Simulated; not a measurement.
# SnTe: how the settings move a single-point run

How sensitive is a single-point run of SnTe to its settings? A reference run comes first, then six runs with altered input. The cell is built on a prototype (zincblende) and needn't be the phase found in nature.

Method: reference: DFT, r2SCAN, plane waves, PAW.

1 further run of the same task is left out (set aside as unsound or not needed).

### Step 1. The system as given

It takes space group F-43m (No. 216, cubic). The conventional cell has a = 7.168 Å, b = 7.168 Å, c = 7.168 Å, α = 90.00°, β = 90.00°, γ = 90.00°. Sn (site symmetry -43m) has 4 Te at 3.10 Å as nearest neighbours. Te (site symmetry -43m) has 4 Sn at 3.10 Å as nearest neighbours.

As a file:

```xyz
2
Lattice="0.0000 3.5840 3.5840 3.5840 0.0000 3.5840 3.5840 3.5840 0.0000" Properties=species:S:1:pos:R:3 pbc="T T T"
Sn    0.0000    0.0000    0.0000
Te    1.7920    1.7920    1.7920
```

### Step 2. Baseline

The input, input.yaml:

```yaml
crystal:
  lattice:
    - [0.0, 3.5839840137, 3.5839840137]
    - [3.5839840137, 0.0, 3.5839840137]
    - [3.5839840137, 3.5839840137, 0.0]
  atoms:
    - { symbol: Sn, position: [0.0, 0.0, 0.0] }
    - { symbol: Te, position: [0.25, 0.25, 0.25] }
kpoints:
  mp_grid: { grid: [4, 4, 4] }
hamiltonian:
  xc: r2scan
scf:
  occupations: { method: fermi_dirac, width: 0.02 }
  n_extra_bands: 4
output:
  forces: true
  stress: true
  eigenvalues: true
```

The run is started by

```bash
$ dft run input.yaml --threads 4 --pin off --max-ram 3686MiB --backend cpu --events-out ev --progress --plain --runs-dir out
```

From the output:

```text
[...]
Basis set: ecut = 500 eV, 2277 PW (Γ), exchange–correlation on 160×160×160 points (64 copies of the dense FFT grid, shifted against one another)
[...]
k-points: 8 of 64 (time reversal used)
[...]
SCF iter   1: F=—  HF=-13033.377347 eV  |F-HF|=—  |Δ(HF+E_count)|=         —  Δρ=3.84e-3  dr2=2.16e-2  dr2_τ=7.08e-4  ethr=1.77e-3  ⟨swp⟩=6.5  Hψ=833  notcnv=0
preconditioner: auto → none  [insulator: Δε(μ)=0.134 eV  Ē_g=8.317 eV  σ=0.020 eV  W_gap=0.93  n_scr=14 (ndim 8)  ℏωp=12.2 eV  f_vac=0.187  D(μ)=0.43/eV (n_scr^D=0)  ε∞_Penn≈3.2]
SCF iter   2: F=—  HF=-13033.377209 eV  |F-HF|=—  |Δ(HF+E_count)|=   1.38e-4  Δρ=1.36e-3  dr2=1.97e-3  dr2_τ=1.23e-4  ethr=7.20e-5  ⟨swp⟩=3.6  Hψ=356  notcnv=0
[...]
SCF iter   6: F=—  HF=-13033.377107 eV  |F-HF|=—  |Δ(HF+E_count)|=   2.16e-6  Δρ=9.26e-6  dr2=1.13e-7  dr2_τ=1.81e-9  ethr=7.94e-9  ⟨swp⟩=2.0  Hψ=233  notcnv=0
SCF iter   7: F=-13033.377107 eV  HF=-13033.377107 eV  |F-HF|=2.91e-10  |Δ(HF+E_count)|=   1.20e-7  Δρ=1.17e-6  dr2=2.62e-9  dr2_τ=1.64e-11  ethr=3.33e-10  ⟨swp⟩=6.2  Hψ=678  notcnv=0
[...]
SCF converged after 7 iterations
Free energy (F): -13033.377107 eV
[...]
E sigma→0 (E₀):  -13033.376301 eV
[...]
Fermi energy:    5.238100 eV
[...]
  P = ⅓ Tr σ = -0.1780 GPa (-1.780 kbar)
[...]
```

Wall time 2.5 s (4 threads of Arm Neoverse N1, shared host); peak memory 0.59 GiB.

### Step 3. Variant: occupations.width 0.001

input.yaml, as its differences from that of step 2:

```diff
@@ -13,3 +13,3 @@
 scf:
-  occupations: { method: fermi_dirac, width: 0.02 }
+  occupations: { method: fermi_dirac, width: 0.001 }
   n_extra_bands: 4
```

The run is started by

```bash
$ dft run input.yaml --threads 4 --pin off --max-ram 3686MiB --backend cpu --events-out ev --progress --plain --runs-dir out
```

Log:

```text
Warning: RAYON_NUM_THREADS=4 ignored (pool sized by the plan → 4); use --threads N
scf.n_extra_bands = 4 over 15 filled bands (N_el = 30.0): the run solves 19 bands
Engine: dft, aarch64-unknown-linux-gnu
Pseudopotentials: kind: paw
Pseudopotential: Sn, paw, valence charge 14, recommended cutoff 500 eV (meta_gga), Sn.paw
Pseudopotential: Te, paw, valence charge 16, recommended cutoff 500 eV (meta_gga), Te.paw
Functional definition: r2SCAN
  parameter k0 = 0.174
  parameter k1 = 0.065
  parameter a1 = 4.9479
  exchange = r2scan_x(k0 = k0, k1 = k1, a1 = a1)
  correlation = r2scan_c
Crystal: 2 atoms, lattice volume = 92.072 Å³
Basis set: ecut = 500 eV, 2277 PW (Γ), exchange–correlation on 160×160×160 points (64 copies of the dense FFT grid, shifted against one another)
Bands: 19, of which v1, the nominal top of the filled ones, is band 15 counted from 1 (14 counted from 0)
Symmetry: 24 space group operations
Space group: F-43m (ITA 216), of the structure as read, at distance tolerance 4.5e-5 Å
k-points: 8 of 64 (time reversal used)
Non-local potential: Sn, projectors of the file, l = 0: 2, l = 1: 2, l = 2: 2, l = 3: 2
Non-local potential: Te, projectors of the file, l = 0: 2, l = 1: 2, l = 2: 2, l = 3: 2
PAW form: soft (Blöchl's): semilocal exchange-correlation on the pseudo side does not see the compensation charge
PAW frozen core: Sn, regenerated for the run's functional (the file was generated under x = pbe(κ = 0.804, μ = 0.2195149727645171), c = pbe(β = 0.06672455060314922))
PAW frozen core: Te, regenerated for the run's functional (the file was generated under x = pbe(κ = 0.804, μ = 0.2195149727645171), c = pbe(β = 0.06672455060314922))
PAW one-centre angular grid: Sn, 590 points (default); XC on 249 of its mesh's 2787 points in the sphere
PAW one-centre angular grid: Te, 590 points (default); XC on 160 Gauss nodes
Initial density: superposition of atomic densities (neutral atoms: chi_scale 0, normalization atom), corrected by the library's trained network
Initial wavefunctions: pseudopotential atomic-orbital guess
Functional: x = r2scan, c = r2scan; τ floored in thin density (d = 2e-4 eV/Å³)
SCF iter   1: F=—  HF=-13033.377164 eV  |F-HF|=—  |Δ(HF+E_count)|=         —  Δρ=3.88e-3  dr2=2.27e-2  dr2_τ=7.19e-4  ethr=1.77e-3  ⟨swp⟩=6.5  Hψ=834  notcnv=0
preconditioner: auto → none  [insulator: Δε(μ)=0.134 eV  Ē_g=8.317 eV  σ=0.001 eV  W_gap=1.00  n_scr=14 (ndim 8)  ℏωp=12.2 eV  f_vac=0.187  D(μ)=0.00/eV (n_scr^D=0)  ε∞_Penn≈3.2]
SCF iter   2: F=—  HF=-13033.376504 eV  |F-HF|=—  |Δ(HF+E_count)|=   6.60e-4  Δρ=1.33e-3  dr2=1.57e-3  dr2_τ=1.14e-4  ethr=7.56e-5  ⟨swp⟩=3.6  Hψ=356  notcnv=0
SCF iter   3: F=—  HF=-13033.376460 eV  |F-HF|=—  |Δ(HF+E_count)|=   4.33e-5  Δρ=6.64e-4  dr2=4.48e-4  dr2_τ=6.91e-6  ethr=5.24e-6  ⟨swp⟩=3.0  Hψ=332  notcnv=0
SCF iter   4: F=—  HF=-13033.376562 eV  |F-HF|=—  |Δ(HF+E_count)|=   1.02e-4  Δρ=1.97e-4  dr2=2.05e-5  dr2_τ=9.08e-7  ethr=1.49e-6  ⟨swp⟩=3.5  Hψ=284  notcnv=0
SCF iter   5: F=—  HF=-13033.376577 eV  |F-HF|=—  |Δ(HF+E_count)|=   1.41e-5  Δρ=6.38e-5  dr2=1.53e-6  dr2_τ=4.21e-8  ethr=6.83e-8  ⟨swp⟩=2.4  Hψ=268  notcnv=0
SCF iter   6: F=-13033.376579 eV  HF=-13033.376579 eV  |F-HF|=3.39e-8  |Δ(HF+E_count)|=   2.09e-6  Δρ=9.62e-6  dr2=8.00e-8  dr2_τ=7.03e-10  ethr=3.33e-10  ⟨swp⟩=3.6  Hψ=638  notcnv=0
SCF 1 converged in 6 iterations: F = -13033.376579 eV  dr2 = 8.00e-8
SCF converged after 6 iterations
Free energy (F): -13033.376579 eV
Harris-Foulkes:  -13033.376579 eV  (|F-HF|=3.39e-8)
Internal energy: -13033.376579 eV  (E = F + TS)
E sigma→0 (E₀):  -13033.376579 eV
Fermi energy:    5.235277 eV
--- Per-component energies (eV) ---
  E_band       = -500.520010
  E_kinetic    = 363.638044
  E_local      = -2991.529546  (includes V_loc(G=0)·N_el)
  E_nonlocal   = -343.932952
  E_hartree    = 1710.640019
  E_xc         = -489.786904
  E_vxc        = -215.885765  (∫ρ·V_xc dr)
  E_paw        = -8840.994176  (= ΣΔE_a)
  E_vpaw       = -747.861399  (= ΣTr[D̂ρ^β])
  E_aug_tail   = -0.000036  (compensation charges beyond the density's cutoff)
  E_vtau       = 13.760350  (kinetic-family band-sum trace: ∫τ·v_τ [+ j·A + Jᵃ·Aᵃ] dr)
  E_ewald      = -2442.431202
  E_core_change = 1.020175  (= ΣΔE_core)
  E_smearing   = -0.000000  (= −TS)
  E_closure    = -0.000000  (closes the sum)
  Σ components = -13033.376579   (vs F -13033.376579, Δ=0.00e0)
--- Forces (eV/Å), atoms counted from 1 ---
  atom   1  Sn    -0.00000000     0.00000000    -0.00000000
  atom   2  Te     0.00000000    -0.00000000     0.00000000
  max |Σ_I F_I| component: 7.03e-16 eV/Å
--- Stress (GPa, compression-positive) ---
       -0.109767      -0.000000       0.000000
        0.000000      -0.109767       0.000000
        0.000000       0.000000      -0.109767
  P = ⅓ Tr σ = -0.1098 GPa (-1.098 kbar)
--- Band table (eV; the first three rows and the last of 8) ---
  k-point 0: bands = ["-32.4950", "-32.4950", "-32.4950", "-32.4912", "-32.4912", "-17.4795", "-17.4795", "-17.4795", "-17.4679", "-17.4679", "-7.0510", "-0.0146", "2.9468", "2.9468", "2.9468", "6.1981", "6.1981", "6.1981", "9.4250"]
  k-point 1: bands = ["-32.4950", "-32.4949", "-32.4949", "-32.4912", "-32.4912", "-17.4804", "-17.4786", "-17.4786", "-17.4678", "-17.4678", "-6.7795", "-1.2259", "2.6291", "2.6291", "3.1646", "6.7268", "6.7268", "7.0182", "10.7103"]
  k-point 2: bands = ["-32.4949", "-32.4949", "-32.4949", "-32.4911", "-32.4911", "-17.4812", "-17.4778", "-17.4778", "-17.4677", "-17.4677", "-6.4373", "-2.2042", "2.3816", "2.3816", "3.0130", "7.0539", "7.0539", "8.8382", "11.0194"]
  k-point 7: bands = ["-32.4949", "-32.4949", "-32.4948", "-32.4912", "-32.4911", "-17.4827", "-17.4771", "-17.4759", "-17.4683", "-17.4674", "-6.1800", "-2.5845", "1.4032", "1.5030", "5.1908", "6.6756", "7.4564", "8.4316", "10.7833"]
```

It took 2.5 s on 4 threads of Arm Neoverse N1, shared host; peak memory 0.59 GiB.

Changing the smearing leaves the energy as it was (-0.1 meV/atom). Cost: 6 SCF cycles against 7.

### Step 4. Changing settings: xc_grid 3

input.yaml, as its differences from that of step 2:

```diff
@@ -19 +19,3 @@
   eigenvalues: true
+basis:
+  xc_grid: 3
```

The run is started by

```bash
$ dft run input.yaml --threads 4 --pin off --max-ram 3686MiB --backend cpu --events-out ev --progress --plain --runs-dir out
```

Log:

```text
Warning: RAYON_NUM_THREADS=4 ignored (pool sized by the plan → 4); use --threads N
scf.n_extra_bands = 4 over 15 filled bands (N_el = 30.0): the run solves 19 bands
[... 10 set-up lines as earlier in the session ...]
Crystal: 2 atoms, lattice volume = 92.072 Å³
Basis set: ecut = 500 eV, 2277 PW (Γ), exchange–correlation on 120×120×120 points (27 copies of the dense FFT grid, shifted against one another)
Bands: 19, of which v1, the nominal top of the filled ones, is band 15 counted from 1 (14 counted from 0)
[... 2 set-up lines as earlier in the session ...]
k-points: 8 of 64 (time reversal used)
[... 10 set-up lines as earlier in the session ...]
SCF iter   1: F=—  HF=-13033.377208 eV  |F-HF|=—  |Δ(HF+E_count)|=         —  Δρ=3.84e-3  dr2=2.16e-2  dr2_τ=7.08e-4  ethr=1.77e-3  ⟨swp⟩=6.5  Hψ=833  notcnv=0
preconditioner: auto → none  [insulator: Δε(μ)=0.134 eV  Ē_g=8.317 eV  σ=0.020 eV  W_gap=0.93  n_scr=14 (ndim 8)  ℏωp=12.2 eV  f_vac=0.187  D(μ)=0.43/eV (n_scr^D=0)  ε∞_Penn≈3.2]
SCF iter   2: F=—  HF=-13033.377078 eV  |F-HF|=—  |Δ(HF+E_count)|=   1.30e-4  Δρ=1.36e-3  dr2=1.97e-3  dr2_τ=1.23e-4  ethr=7.20e-5  ⟨swp⟩=3.6  Hψ=356  notcnv=0
preconditioner: auto → LDOS  [insulator: Δε(μ)=0.073 eV  Ē_g=8.278 eV  σ=0.020 eV  W_gap=0.71  n_scr=14 (ndim 8)  ℏωp=12.2 eV  f_vac=0.194  D(μ)=1.55/eV (n_scr^D=8)  ε∞_Penn≈3.2  β→1.0]
SCF iter   3: F=—  HF=-13033.376913 eV  |F-HF|=—  |Δ(HF+E_count)|=   1.65e-4  Δρ=5.45e-4  dr2=4.06e-4  dr2_τ=3.24e-6  ethr=6.58e-6  ⟨swp⟩=2.0  Hψ=304  notcnv=0
SCF iter   4: F=—  HF=-13033.376969 eV  |F-HF|=—  |Δ(HF+E_count)|=   5.65e-5  Δρ=2.67e-4  dr2=7.49e-5  dr2_τ=5.62e-7  ethr=1.35e-6  ⟨swp⟩=2.0  Hψ=232  notcnv=0
SCF iter   5: F=—  HF=-13033.376968 eV  |F-HF|=—  |Δ(HF+E_count)|=   1.51e-6  Δρ=5.20e-5  dr2=2.38e-6  dr2_τ=4.77e-8  ethr=2.50e-7  ⟨swp⟩=2.0  Hψ=232  notcnv=0
SCF iter   6: F=—  HF=-13033.376970 eV  |F-HF|=—  |Δ(HF+E_count)|=   2.16e-6  Δρ=9.26e-6  dr2=1.13e-7  dr2_τ=1.81e-9  ethr=7.94e-9  ⟨swp⟩=2.0  Hψ=233  notcnv=0
SCF iter   7: F=-13033.376970 eV  HF=-13033.376970 eV  |F-HF|=2.78e-10  |Δ(HF+E_count)|=   1.20e-7  Δρ=1.17e-6  dr2=2.63e-9  dr2_τ=1.64e-11  ethr=3.33e-10  ⟨swp⟩=6.2  Hψ=678  notcnv=0
SCF 1 converged in 7 iterations: F = -13033.376970 eV  dr2 = 2.63e-9
SCF converged after 7 iterations
Free energy (F): -13033.376970 eV
Harris-Foulkes:  -13033.376970 eV  (|F-HF|=2.78e-10)
Internal energy: -13033.375357 eV  (E = F + TS)
E sigma→0 (E₀):  -13033.376163 eV
Entropy (-TS):   -0.001613 eV (-0.807 meV/atom)
Fermi energy:    5.238094 eV
--- Per-component energies (eV) ---
  E_band       = -500.741910
  E_kinetic    = 363.587064
  E_local      = -2991.286266  (includes V_loc(G=0)·N_el)
  E_nonlocal   = -343.931850
  E_hartree    = 1710.446679
  E_xc         = -489.739776
  E_vxc        = -215.828318  (∫ρ·V_xc dr)
  E_paw        = -8841.040146  (= ΣΔE_a)
  E_vpaw       = -747.932014  (= ΣTr[D̂ρ^β])
  E_aug_tail   = -0.000036  (compensation charges beyond the density's cutoff)
  E_vtau       = 13.758934  (kinetic-family band-sum trace: ∫τ·v_τ [+ j·A + Jᵃ·Aᵃ] dr)
  E_ewald      = -2442.431202
  E_core_change = 1.020175  (= ΣΔE_core)
  E_smearing   = -0.001613  (= −TS)
  E_closure    = 0.000000  (closes the sum)
  Σ components = -13033.376970   (vs F -13033.376970, Δ=0.00e0)
--- Forces (eV/Å), atoms counted from 1 ---
  atom   1  Sn    -0.00000000     0.00000000     0.00000000
  atom   2  Te     0.00000000     0.00000000    -0.00000000
  max |Σ_I F_I| component: 5.64e-16 eV/Å
--- Stress (GPa, compression-positive) ---
       -0.178001       0.000000      -0.000000
        0.000000      -0.178001       0.000000
       -0.000000       0.000000      -0.178001
  P = ⅓ Tr σ = -0.1780 GPa (-1.780 kbar)
--- Band table (eV; the first three rows and the last of 8) ---
  k-point 0: bands = ["-32.5108", "-32.5108", "-32.5108", "-32.5070", "-32.5070", "-17.4801", "-17.4801", "-17.4801", "-17.4685", "-17.4685", "-7.0593", "-0.0176", "2.9397", "2.9397", "2.9397", "6.1957", "6.1957", "6.1957", "9.4231"]
  k-point 1: bands = ["-32.5108", "-32.5108", "-32.5108", "-32.5070", "-32.5070", "-17.4810", "-17.4792", "-17.4792", "-17.4685", "-17.4685", "-6.7883", "-1.2289", "2.6225", "2.6225", "3.1596", "6.7240", "6.7240", "7.0143", "10.7082"]
  k-point 2: bands = ["-32.5108", "-32.5108", "-32.5108", "-32.5070", "-32.5070", "-17.4819", "-17.4784", "-17.4784", "-17.4684", "-17.4684", "-6.4468", "-2.2065", "2.3752", "2.3752", "3.0089", "7.0509", "7.0509", "8.8329", "11.0172"]
  k-point 7: bands = ["-32.5108", "-32.5108", "-32.5107", "-32.5070", "-32.5069", "-17.4833", "-17.4778", "-17.4765", "-17.4690", "-17.4681", "-6.1903", "-2.5860", "1.3977", "1.4976", "5.1845", "6.6733", "7.4518", "8.4295", "10.7783"]
```

It took 2.2 s on 4 threads of Arm Neoverse N1, shared host; peak memory 0.44 GiB.

Changing the numerical grids hardly moves the energy: +0.1 meV/atom.

### Step 5. A run with other settings

input.yaml, as its differences from that of step 2:

```diff
@@ -15,2 +15,4 @@
   n_extra_bands: 4
+  convergence: { dr2_threshold: 0.0001 }
+  max_iter: 73
 output:
```

The run is started by

```bash
$ dft run input.yaml --threads 4 --pin off --max-ram 3686MiB --backend cpu --events-out ev --progress --plain --runs-dir out
```

Log:

```text
Warning: scf.convergence.dr2_threshold = 1e-4 eV is looser than this run's default, which is 1e-7 eV or tighter. The error in the forces grows as the threshold's square root, so leave the key out unless less accurate forces are enough
Warning: output.stress: scf.convergence.dr2_threshold = 1e-4 eV is looser than the 2e-10 eV advised for a printed stress (1e-10 eV for each atom of the cell: 2). What an SCF threshold leaves in a stress goes as its square root, and in the free energy as the threshold itself, and one threshold admits the most on a small cell: of the crystals measured, under no hybrid functional and no lock of the moments, on runs that ended without the residual-converged pass, on stresses that held no estimate of that error, the worst erred by over 100 MPa in a component at 1e-7 eV an atom and by under 5 at 1e-10. Set scf.convergence.dr2_threshold to 2e-10 eV or tighter. The threshold is an SCF's pass mark: one that does not reach it within its budget of iterations ends unconverged, or closes short of it on a stop that the run arms, and scf.convergence.dr2_threshold's page says what that costs each kind of run
Warning: RAYON_NUM_THREADS=4 ignored (pool sized by the plan → 4); use --threads N
scf.n_extra_bands = 4 over 15 filled bands (N_el = 30.0): the run solves 19 bands
[... 10 set-up lines as earlier in the session ...]
Crystal: 2 atoms, lattice volume = 92.072 Å³
Basis set: ecut = 500 eV, 2277 PW (Γ), exchange–correlation on 160×160×160 points (64 copies of the dense FFT grid, shifted against one another)
Bands: 19, of which v1, the nominal top of the filled ones, is band 15 counted from 1 (14 counted from 0)
[... 2 set-up lines as earlier in the session ...]
k-points: 8 of 64 (time reversal used)
[... 10 set-up lines as earlier in the session ...]
SCF iter   1: F=—  HF=-13033.377347 eV  |F-HF|=—  |Δ(HF+E_count)|=         —  Δρ=3.84e-3  dr2=2.16e-2  dr2_τ=7.08e-4  ethr=1.77e-3  ⟨swp⟩=6.5  Hψ=833  notcnv=0
preconditioner: auto → none  [insulator: Δε(μ)=0.134 eV  Ē_g=8.317 eV  σ=0.020 eV  W_gap=0.93  n_scr=14 (ndim 8)  ℏωp=12.2 eV  f_vac=0.187  D(μ)=0.43/eV (n_scr^D=0)  ε∞_Penn≈3.2]
SCF iter   2: F=—  HF=-13033.377214 eV  |F-HF|=—  |Δ(HF+E_count)|=   1.33e-4  Δρ=1.36e-3  dr2=1.97e-3  dr2_τ=1.23e-4  ethr=7.20e-5  ⟨swp⟩=3.6  Hψ=356  notcnv=0
preconditioner: auto → LDOS  [insulator: Δε(μ)=0.073 eV  Ē_g=8.278 eV  σ=0.020 eV  W_gap=0.71  n_scr=14 (ndim 8)  ℏωp=12.2 eV  f_vac=0.194  D(μ)=1.55/eV (n_scr^D=8)  ε∞_Penn≈3.2  β→1.0]
SCF iter   3: F=—  HF=-13033.377050 eV  |F-HF|=—  |Δ(HF+E_count)|=   1.63e-4  Δρ=5.45e-4  dr2=4.06e-4  dr2_τ=3.24e-6  ethr=6.58e-6  ⟨swp⟩=2.0  Hψ=304  notcnv=0
iter 4 did not close the SCF: its close was put off for the readings that it lacked (scf_convergence_deferred on its scf_iter line)
SCF iter   4: F=-13033.377084 eV  HF=-13033.377105 eV  |F-HF|=2.12e-5  |Δ(HF+E_count)|=   5.48e-5  Δρ=2.67e-4  dr2=7.49e-5  dr2_τ=5.62e-7  ethr=1.35e-6  ⟨swp⟩=2.0  Hψ=232  notcnv=0
iter 5 did not close the SCF: its close was put off for the readings that it lacked (scf_convergence_deferred on its scf_iter line)
SCF iter   5: F=-13033.377107 eV  HF=-13033.377105 eV  |F-HF|=1.79e-6  |Δ(HF+E_count)|=   5.20e-8  Δρ=5.20e-5  dr2=2.38e-6  dr2_τ=4.77e-8  ethr=2.50e-7  ⟨swp⟩=2.0  Hψ=232  notcnv=0
SCF iter   6: F=-13033.377107 eV  HF=-13033.377107 eV  |F-HF|=9.58e-8  |Δ(HF+E_count)|=   2.16e-6  Δρ=9.26e-6  dr2=1.12e-7  dr2_τ=1.81e-9  ethr=7.94e-9  ⟨swp⟩=3.1  Hψ=587  notcnv=0
SCF 1 converged in 6 iterations: F = -13033.377107 eV  dr2 = 1.12e-7
SCF converged after 6 iterations
Free energy (F): -13033.377107 eV
Harris-Foulkes:  -13033.377107 eV  (|F-HF|=9.58e-8)
Internal energy: -13033.375493 eV  (E = F + TS)
E sigma→0 (E₀):  -13033.376300 eV
Entropy (-TS):   -0.001615 eV (-0.807 meV/atom)
Fermi energy:    5.237978 eV
--- Per-component energies (eV) ---
  E_band       = -500.744904
  E_kinetic    = 363.587011
  E_local      = -2991.287805  (includes V_loc(G=0)·N_el)
  E_nonlocal   = -343.931381
  E_hartree    = 1710.448274
  E_xc         = -489.739745
  E_vxc        = -215.827959  (∫ρ·V_xc dr)
  E_paw        = -8841.040783  (= ΣΔE_a)
  E_vpaw       = -747.933107  (= ΣTr[D̂ρ^β])
  E_aug_tail   = -0.000036  (compensation charges beyond the density's cutoff)
  E_vtau       = 13.758948  (kinetic-family band-sum trace: ∫τ·v_τ [+ j·A + Jᵃ·Aᵃ] dr)
  E_ewald      = -2442.431202
  E_core_change = 1.020175  (= ΣΔE_core)
  E_smearing   = -0.001615  (= −TS)
  E_closure    = 0.000000  (closes the sum)
  Σ components = -13033.377107   (vs F -13033.377107, Δ=0.00e0)
--- Forces (eV/Å), atoms counted from 1 ---
  atom   1  Sn    -0.00000000     0.00000000    -0.00000000
  atom   2  Te     0.00000000    -0.00000000     0.00000000
  max |Σ_I F_I| component: 5.64e-16 eV/Å
--- Stress (GPa, compression-positive) ---
       -0.178037      -0.000000      -0.000000
       -0.000000      -0.178037       0.000000
        0.000000       0.000000      -0.178037
  P = ⅓ Tr σ = -0.1780 GPa (-1.780 kbar)
--- Band table (eV; the first three rows and the last of 8) ---
  k-point 0: bands = ["-32.5109", "-32.5109", "-32.5109", "-32.5071", "-32.5071", "-17.4802", "-17.4802", "-17.4802", "-17.4686", "-17.4686", "-7.0595", "-0.0176", "2.9396", "2.9396", "2.9396", "6.1956", "6.1956", "6.1956", "9.4230"]
  k-point 1: bands = ["-32.5109", "-32.5109", "-32.5109", "-32.5071", "-32.5071", "-17.4811", "-17.4793", "-17.4793", "-17.4686", "-17.4686", "-6.7885", "-1.2290", "2.6224", "2.6224", "3.1595", "6.7239", "6.7239", "7.0142", "10.7081"]
  k-point 2: bands = ["-32.5109", "-32.5109", "-32.5109", "-32.5071", "-32.5071", "-17.4820", "-17.4785", "-17.4785", "-17.4684", "-17.4684", "-6.4470", "-2.2066", "2.3751", "2.3751", "3.0088", "7.0508", "7.0508", "8.8327", "11.0171"]
  k-point 7: bands = ["-32.5109", "-32.5109", "-32.5108", "-32.5071", "-32.5070", "-17.4834", "-17.4779", "-17.4766", "-17.4691", "-17.4682", "-6.1904", "-2.5861", "1.3976", "1.4975", "5.1844", "6.6732", "7.4516", "8.4294", "10.7781"]
```

Run time: 2.5 s. Hardware: 4 threads of Arm Neoverse N1, shared host; peak memory 0.59 GiB.

### Step 6. Checking the result

The program finished normally, with warnings (force scf threshold loose, stress scf threshold loose). Its log warns: «scf.convergence.dr2_threshold = 1e-4 eV is looser than this run's default, which is 1e-7 eV or tighter. The error in the forces grows as the threshold's square root ...»

The threshold asked is loose, but the program put off the close and ended at dr2 = 1.1e-7, so little accuracy was lost here.

The way back: delete scf.convergence.dr2_threshold (the default then holds).

Same state: the changed convergence setting leaves the energy within 0.5 meV/atom. Cost: 6 SCF cycles against 7.

(Part 1 of 2 ends here.)
